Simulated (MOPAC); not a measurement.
# CH5ClNO2Ta (SMILES C[O][Ta]([NH2])(=[O])[Cl]) at PM7 (electric field (1, -0.2, -0.5) V/angstrom)

Aim: the vertical singlet–triplet gap of CH5ClNO2Ta at PM7 (electric field (1, -0.2, -0.5) V/angstrom), from 2 runs. Input form: an ASE script.

The calculation is run with MOPAC 23.2.5.

5 further runs of the same task are left out: 3 that didn't finish, 2 set aside as unsound or not needed.

### 1 Starting point

CH5ClNO2Ta has 11 atoms, charge 0, and is taken as a singlet. As SMILES, `C[O][Ta]([NH2])(=[O])[Cl]`. Geometry: a rough force-field guess. This is one conformer, not always the lowest.

Bond lengths: C1–O2 1.411 Å, O2–Ta3 2.102 Å, Ta3–N4 2.217 Å, Ta3–O5 1.925 Å, Ta3–Cl6 2.530 Å, C1–H7 1.138 Å, C1–H8 1.075 Å, C1–H9 1.034 Å, N4–H10 1.061 Å, N4–H11 1.097 Å. Some angles: C1–O2–Ta3 102.0°, O2–Ta3–N4 112.4°, O2–Ta3–O5 110.5°, O2–Ta3–Cl6 109.8°, N4–Ta3–O5 106.9°, N4–Ta3–Cl6 108.5°, O5–Ta3–Cl6 108.5°, O2–C1–H7 104.5°, O2–C1–H8 108.5°, O2–C1–H9 110.7°.

### 2 Energy and gradient at PM7 (electric field (1, -0.2, -0.5) V/angstrom)

Input file mopac_ase.py:

```python
from ase.calculators.mopac import MOPAC
from ase import Atoms

atoms = Atoms(
    ['C', 'O', 'Ta', 'N', 'O', 'Cl', 'H', 'H', 'H', 'H', 'H'],
    positions=[
        [-1.654500, -0.052100, 0.213100],
        [-1.083200, 1.179100, -0.174300],
        [0.968500, 0.814100, 0.103500],
        [1.645300, -1.030500, -0.923300],
        [2.014200, 2.266300, -0.605700],
        [1.473900, 0.589200, 2.571900],
        [-2.776200, 0.137600, 0.201100],
        [-1.333200, -0.277400, 1.213600],
        [-1.428600, -0.792100, -0.473600],
        [1.034000, -1.060400, -1.790200],
        [1.205200, -1.830700, -0.315400],
    ],
)
calc = MOPAC(label="job", method="PM7", task="1SCF GRADIENTS NOMM FIELD=(1.0,-0.2,-0.5) AUX(PRECISION=9) THREADS=1")
atoms.calc = calc
energy = atoms.get_potential_energy()
print("E =", round(energy, 6), "eV")
print("forces (eV/A):")
for sym, f in zip(atoms.get_chemical_symbols(), atoms.get_forces()):
    print(f"{sym:2s} {f[0]:10.5f} {f[1]:10.5f} {f[2]:10.5f}")
print("dipole (e A):", atoms.get_dipole_moment().round(4))
homo, lumo = calc.get_homo_lumo_levels()
print(f"HOMO {homo:.3f} eV, LUMO {lumo:.3f} eV, gap {lumo - homo:.3f} eV")
```

Command:

```sh
$ export ASE_MOPAC_COMMAND="mopac PREFIX.mop > /dev/null 2>&1"
$ python mopac_ase.py
```

Output:

```text
E = -7.196758 eV
forces (eV/A):
C    -0.73781    0.53103    0.50420
O     4.41602    0.92826   -0.36851
Ta    1.71260    3.26371   -1.43181
N    -1.78539    1.43482    1.14576
O    -4.19902   -6.04718    2.70312
Cl   -0.30837    0.44331   -2.86403
H     0.16991    0.28810    0.15480
H    -0.27039   -0.68327    1.26262
H     0.05884   -1.61667   -1.12586
H     0.38685    0.23527    0.47542
H     0.55677    1.22264   -0.45571
dipole (e A): [-1.6635 -0.8411  0.1237]
HOMO -10.044 eV, LUMO -2.295 eV, gap 7.749 eV
```

The calculator wrote job.mop:

```
PM7 1SCF GRADIENTS NOMM FIELD=(1.0,-0.2,-0.5) AUX(PRECISION=9) THREADS=1 DISP RELSCF=0.0001 
Title: ASE calculation

 C  -1.6545 1 -0.0521 1 0.2131 1
 O  -1.0832 1 1.1791 1 -0.1743 1
 Ta 0.9685 1 0.8141 1 0.1035 1
 N  1.6453 1 -1.0305 1 -0.9233 1
 O  2.0142 1 2.2663 1 -0.6057 1
 Cl 1.4739 1 0.5892 1 2.5719 1
 H  -2.7762 1 0.1376 1 0.2011 1
 H  -1.3332 1 -0.2774 1 1.2136 1
 H  -1.4286 1 -0.7921 1 -0.4736 1
 H  1.034 1 -1.0604 1 -1.7902 1
 H  1.2052 1 -1.8307 1 -0.3154 1
```

Wall time 1.1 s (1 thread of Arm Neoverse N1, shared host).

### 3 The triplet

Input file mol.xyz:

```xyz
11

C     -1.654500    -0.052100     0.213100
O     -1.083200     1.179100    -0.174300
Ta     0.968500     0.814100     0.103500
N      1.645300    -1.030500    -0.923300
O      2.014200     2.266300    -0.605700
Cl     1.473900     0.589200     2.571900
H     -2.776200     0.137600     0.201100
H     -1.333200    -0.277400     1.213600
H     -1.428600    -0.792100    -0.473600
H      1.034000    -1.060400    -1.790200
H      1.205200    -1.830700    -0.315400
```

Input file calc.py:

```python
from ase.calculators.mopac import MOPAC
from ase.io import read

atoms = read("mol.xyz")
mopac = MOPAC(label="job", method="PM7", task="1SCF GRADIENTS NOMM FIELD=(1.0,-0.2,-0.5) THREADS=1 AUX(PRECISION=6) UHF TRIPLET")
atoms.calc = mopac
e = atoms.get_potential_energy()
print("E =", round(e, 6), "eV")
print("forces (eV/A):")
for sym, f in zip(atoms.get_chemical_symbols(), atoms.get_forces()):
    print(f"{sym:2s} {f[0]:10.5f} {f[1]:10.5f} {f[2]:10.5f}")
print("dipole (e A):", atoms.get_dipole_moment().round(4))
print("heat of formation (kcal/mol): %.4f" % (mopac.get_final_heat_of_formation() / 0.0433641153))
```

Command:

```sh
$ export ASE_MOPAC_COMMAND="mopac PREFIX.mop > /dev/null 2>&1"
$ python calc.py
```

Output:

```text
E = -5.608938 eV
forces (eV/A):
C    -1.19963    2.28394   -0.32174
O    -0.24624    0.19079   -0.06594
Ta    4.51578    1.88828   -0.75541
N    -1.44369    0.59245    0.69790
O    -3.00468   -4.68266    2.04108
Cl   -0.07695    0.36520   -2.26479
H    -0.05997    0.01262    0.23090
H     0.04299   -0.59138    1.46627
H     0.35162   -1.64279   -1.09360
H     0.47156    0.29255    0.51059
H     0.64921    1.29100   -0.44526
dipole (e A): [-2.5056 -0.7264 -0.0079]
heat of formation (kcal/mol): -129.3452
```

The calculator wrote job.mop:

```
PM7 1SCF GRADIENTS NOMM FIELD=(1.0,-0.2,-0.5) THREADS=1 AUX(PRECISION=6) UHF TRIPLET DISP RELSCF=0.0001 
Title: ASE calculation

 C  -1.6545 1 -0.0521 1 0.2131 1
 O  -1.0832 1 1.1791 1 -0.1743 1
 Ta 0.9685 1 0.8141 1 0.1035 1
 N  1.6453 1 -1.0305 1 -0.9233 1
 O  2.0142 1 2.2663 1 -0.6057 1
 Cl 1.4739 1 0.5892 1 2.5719 1
 H  -2.7762 1 0.1376 1 0.2011 1
 H  -1.3332 1 -0.2774 1 1.2136 1
 H  -1.4286 1 -0.7921 1 -0.4736 1
 H  1.034 1 -1.0604 1 -1.7902 1
 H  1.2052 1 -1.8307 1 -0.3154 1
```

Wall time 2.9 s (1 thread of Arm Neoverse N1, shared host).

### 4 Outcome

Level: PM7 (electric field (1, -0.2, -0.5) V/angstrom).

| quantity | value |
| --- | --- |
| singlet: total energy | -49.72049 Eh |
| singlet: dipole moment | 8.97 D |
| singlet: HOMO–LUMO gap | 7.75 eV |
| singlet: dispersion energy | -4.96 kJ/mol |
| singlet: heat of formation at this unrelaxed shape | -166.0 kcal/mol |
| singlet: largest force on an atom | 7.843 eV/Å |
| triplet: total energy | -49.66214 Eh |
| triplet: dipole moment | 12.53 D |
| triplet: dispersion energy | -4.96 kJ/mol |
| triplet: heat of formation at this unrelaxed shape | -129.3 kcal/mol |
| triplet: ⟨S²⟩ | 2.047 |
| triplet: largest force on an atom | 5.926 eV/Å |
| vertical energy of the triplet above the singlet | 1.588 eV |

**Reading.** At this shape the triplet lies 1.59 eV (37 kcal/mol) above the singlet. 
